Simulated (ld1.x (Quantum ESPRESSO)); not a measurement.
# Pseudopotential generation for Zn: PAW, PBE

Aim: build the potential from the settings below, then test how well it stands in for the atom: other configurations, scattering, ghost states and the plane-wave cutoff that it needs.

Program: ld1.x (Quantum ESPRESSO) 7.5. Reference atom: PBE, scalar-relativistic, spherical and spin-unpolarised. All values are calculated.

**1. Settings**

Typed settings, in words:

| Property | Result |
| --- | --- |
| element | zinc (Zn, Z = 30) |
| type | PAW |
| frozen core | [Ar] |
| valence charge | 12 |
| reference configuration | 3d10 4s2 4p0 |
| partial waves | 4s (bound): rcut 1.50, rcutus 2.00 bohr; 4s channel at -0.05 Ry: rcut 1.50, rcutus 2.00 bohr; 4p (bound, empty): rcut 2.95, rcutus 3.75 bohr; 4p channel at 2.75 Ry: rcut 2.95, rcutus 3.75 bohr; 3d (bound): rcut 1.00, rcutus 1.25 bohr; 3d channel at -0.2 Ry: rcut 1.00, rcutus 1.25 bohr |
| local potential | all-electron potential smoothed inside 0.95 bohr (lloc = -1) |
| core correction | Bessel-smoothed model core, default radius (core density twice the valence density) |
| augmentation charge | BESSEL, radius 0.70 bohr |

The outer shells as boxes (Hund's rule for the drawing; the calculation is spin-unpolarised):

```
[Ar] core
3d [↑↓][↑↓][↑↓][↑↓][↑↓]
4s [↑↓]
4p [  ][  ][  ]
```

An earlier all-electron run gives the scale for the radii.

All-electron outer shells of the reference configuration (PBE, scalar-relativistic, ld1.x):

| shell | level (eV) | outermost node (bohr) | outermost maximum (bohr) |
| --- | --- | --- | --- |
| 3s | -129.23 | 0.28 | 0.59 |
| 3p | -83.40 | 0.25 | 0.59 |
| 3d | -10.14 | – | 0.57 |
| 4s | -5.98 | 0.85 | 2.09 |
| 4p | -1.12 | 0.92 | 3.08 |

**2. The generation run**

File Zn.in:

```
 &input
   title='Zn', zed=30., rel=1, dft='PBE', iswitch=3,
   config='[Ar] 3d10 4s2 4p0',
   nld=3, rlderiv=4.05, eminld=-3.0, emaxld=5.0, deld=0.02
 /
 &inputp
   pseudotype=3, lpaw=.true., tm=.true., lloc=-1, rcloc=0.95,
   nlcc=.true., new_core_ps=.true.,
   which_augfun='BESSEL', rmatch_augfun=0.70,
   file_pseudopw='Zn.UPF', file_wfcaegen='ae.wfc', file_wfcncgen='nc.wfc', file_beta='beta', file_chi='chi', file_wfcusgen='us.wfc'
 /
6
4S  1  0   2.00   0.00  1.50  2.00  0.0
4S  1  0   0.00  -0.05  1.50  2.00  0.0
4P  2  1   0.00   0.00  2.95  3.75  0.0
4P  2  1   0.00   2.75  2.95  3.75  0.0
3D  3  2  10.00   0.00  1.00  1.25  0.0
3D  3  2   0.00  -0.20  1.00  1.25  0.0
 &test
   configts(1)='3d10 4s2 4p0'
 /
```

On the command line:

```bash
ld1.x < Zn.in > Zn.out
```

Output in Zn.out (without the banner and most projector matrices):

```text
     Program LD1 v.7.5
     --------------------------- All-electron run ----------------------------

     Zn
     scalar relativistic calculation

     atomic number is 30.00
     dft =PBE   lsd =0 sic =0 latt =0  beta=0.20 tr2=1.0E-14
     Exchange-correlation= PBE
                           (   1   4   3   4   0   0   0)
     mesh =1201 r(mesh) =  99.36527 a.u. xmin = -7.00 dx = 0.01250
     1 Ry =  13.60569312 eV, c = 137.03599908

     n l     nl                  e(Ry)          e(Ha)          e(eV)
     1 0     1S 1( 2.00)      -700.1289      -350.0645     -9525.7391
     2 0     2S 1( 2.00)       -85.1358       -42.5679     -1158.3320
     2 1     2P 1( 6.00)       -73.7947       -36.8974     -1004.0284
     3 0     3S 1( 2.00)        -9.4984        -4.7492      -129.2320
     3 1     3P 1( 6.00)        -6.1299        -3.0650       -83.4022
     3 2     3D 1(10.00)        -0.7453        -0.3726       -10.1401
     4 0     4S 1( 2.00)        -0.4394        -0.2197        -5.9784
     4 1     4P 1( 0.00)        -0.0820        -0.0410        -1.1157

     final scf error:  2.0E-15 reached in  27 iterations

     Etot =   -3592.040867 Ry,   -1796.020433 Ha,  -48872.205716 eV

     Ekin =    3649.231452 Ry,    1824.615726 Ha,   49650.323265 eV
     Encl =   -8655.752198 Ry,   -4327.876099 Ha, -117767.508157 eV
     Eh   =    1557.506062 Ry,     778.753031 Ha,   21190.949512 eV
     Exc  =    -143.026182 Ry,     -71.513091 Ha,   -1945.970336 eV

     normalization and overlap integrals

     s(1S/1S) =  1.000000  <r> =   0.0503  <r2> =    0.0034  r(max) =   0.0329
     s(2S/2S) =  1.000000  <r> =   0.2262  <r2> =    0.0604  r(max) =   0.1894
     s(2P/2P) =  1.000000  <r> =   0.1983  <r2> =    0.0482  r(max) =   0.1513
     s(3S/3S) =  1.000000  <r> =   0.6810  <r2> =    0.5360  r(max) =   0.5908
     s(3P/3P) =  1.000000  <r> =   0.7133  <r2> =    0.6015  r(max) =   0.5908
     s(3D/3D) =  1.000000  <r> =   0.9115  <r2> =    1.1324  r(max) =   0.5691
     s(4S/4S) =  1.000000  <r> =   2.6547  <r2> =    8.2934  r(max) =   2.0882
     s(4P/4P) =  1.000000  <r> =   4.3426  <r2> =   23.2889  r(max) =   3.0765

     ------------------------ End of All-electron run ------------------------

     --------------------- Generating PAW atomic setup --------------------

      Generating local potential from pseudized AE potential:
      Matching radius rcloc =   0.9500

      Local pseudo, rcloc= 0.950 Estimated cut-off energy=    27.63 Ry

      Computing core charge for nlcc:

       r > 0.33 : true rho core
      Core charge pseudized with two Bessel functions
      Integrated core pseudo-charge :  14.16
      Wfc-us  4S rcutus= 2.011  Estimated cut-off energy=    10.86 Ry
      Wfc-us  4S rcutus= 2.011  Estimated cut-off energy=    11.45 Ry
      Wfc-us  4P rcutus= 3.758  Estimated cut-off energy=     5.41 Ry
      Wfc-us  4P rcutus= 3.758  Estimated cut-off energy=     6.87 Ry
      Wfc-us  3D rcutus= 1.251  Estimated cut-off energy=    74.25 Ry
      Wfc-us  3D rcutus= 1.251  Estimated cut-off energy=    79.20 Ry

     Required augmentation: BESSEL   radius:    0.700000
     Suggested rho cutoff for augmentation: 200.42 Ry

     Estimated PAW energy = -243.755171 Ryd

     The PAW screened D coefficients
     1.18498     1.13351     0.00000     0.00000     0.00000     0.00000
     1.13351     1.08467     0.00000     0.00000     0.00000     0.00000
     0.00000     0.00000     0.13773     0.16859     0.00000     0.00000
     0.00000     0.00000     0.16859     0.38681     0.00000     0.00000
     0.00000     0.00000     0.00000     0.00000    -1.82789    -0.99905
     0.00000     0.00000     0.00000     0.00000    -0.99905    -0.54102

     The PAW descreened D coefficients (US)
    -1.73311    -1.66049     0.00000     0.00000     0.00000     0.00000
    -1.66049    -1.59064     0.00000     0.00000     0.00000     0.00000
     0.00000     0.00000    -0.42046     1.92922     0.00000     0.00000
     0.00000     0.00000     1.92922     1.93905     0.00000     0.00000
     0.00000     0.00000     0.00000     0.00000    12.36768     7.40997
     0.00000     0.00000     0.00000     0.00000     7.40997     4.43972

     ------------------- End of pseudopotential generation -------------------

     [... the all-electron block is printed once more ...]


     Computing logarithmic derivative in   4.02519
     Computing logarithmic derivative in   4.02519
     Computing the partial wave expansion
     R is outside the sphere for l=    0 j= 0.00
     R is outside the sphere for l=    0 j= 0.00
     R is outside the sphere for l=    1 j= 0.00
     R is outside the sphere for l=    1 j= 0.00
     R is outside the sphere for l=    2 j= 0.00
     R is outside the sphere for l=    2 j= 0.00

     ---------------------- Testing the pseudopotential ----------------------

     Zn
     scalar relativistic calculation

     atomic number is 30.00   valence charge is 12.00
     dft = SLA  PW   PBX  PBC   lsd =0 sic =0 latt =0  beta=0.20 tr2=1.0E-14
     mesh =1201 r(mesh) =  99.36527 xmin = -7.00 dx = 0.01250

     n l     nl             e AE (Ry)        e PS (Ry)    De AE-PS (Ry)
     3 2     3D   1(10.00)       -0.74529       -0.74530        0.00002
     1 0     4S   1( 2.00)       -0.43941       -0.43941        0.00000
     2 1     4P   1( 0.00)       -0.08200       -0.08200        0.00000

     eps = 3.6E-15  iter =  4

     Etot =   -3592.040867 Ry,   -1796.020433 Ha,  -48872.205716 eV
     Etotps =  -243.755215 Ry,    -121.877608 Ha,   -3316.458657 eV

     Ekin =     226.464400 Ry,     113.232200 Ha,    3081.205125 eV
     Encl =    -450.136456 Ry,    -225.068228 Ha,   -6124.418483 eV
     Ehrt =     122.942999 Ry,      61.471499 Ha,    1672.724710 eV
     Ecxc =    -143.026158 Ry,     -71.513079 Ha,   -1945.970009 eV
     (Ecc =     -53.285869 Ry,     -26.642935 Ha,    -724.991183 eV)

     ---------------------- End of pseudopotential test ----------------------
```

Run time: 2.2 s. Hardware: 1 thread of Neoverse-V2, shared host. (Generation and the later configuration tests together.)

All-electron and pseudo partial waves u(r) = r·R(r), from the program's wave files:

```tsv
r (bohr)	4p AE	4p PS	3d AE	3d PS
0.188	0.0561	0.0062	0.4042	0.0337
0.375	-0.1163	0.0242	0.8988	0.2182
0.562	-0.1540	0.0531	1.0360	0.5206
0.750	-0.0891	0.0912	0.9700	0.7602
0.938	0.0089	0.1362	0.8411	0.8059
1.125	0.1065	0.1854	0.7088	0.7086
1.312	0.1928	0.2362	0.5908	0.5908
1.500	0.2656	0.2864	0.4905	0.4905
1.688	0.3248	0.3334	0.4073	0.4073
1.875	0.3718	0.3751	0.3391	0.3391
2.062	0.4085	0.4105	0.2829	0.2829
2.250	0.4365	0.4390	0.2363	0.2363
2.438	0.4568	0.4600	0.1977	0.1977
2.625	0.4705	0.4741	0.1658	0.1658
2.812	0.4787	0.4820	0.1392	0.1392
3.000	0.4824	0.4849	0.1169	0.1169
3.188	0.4822	0.4837	0.0982	0.0982
3.375	0.4790	0.4795	0.0827	0.0827
3.562	0.4732	0.4733	0.0696	0.0696
3.750	0.4654	0.4654	0.0586	0.0586
3.938	0.4561	0.4561	0.0494	0.0494
4.125	0.4455	0.4455	0.0417	0.0417
4.312	0.4341	0.4341	0.0352	0.0352
4.500	0.4218	0.4218	0.0297	0.0297
4.688	0.4090	0.4090	0.0251	0.0251
4.875	0.3959	0.3959	0.0212	0.0212
```

(Part 1 of 2 ends here.)
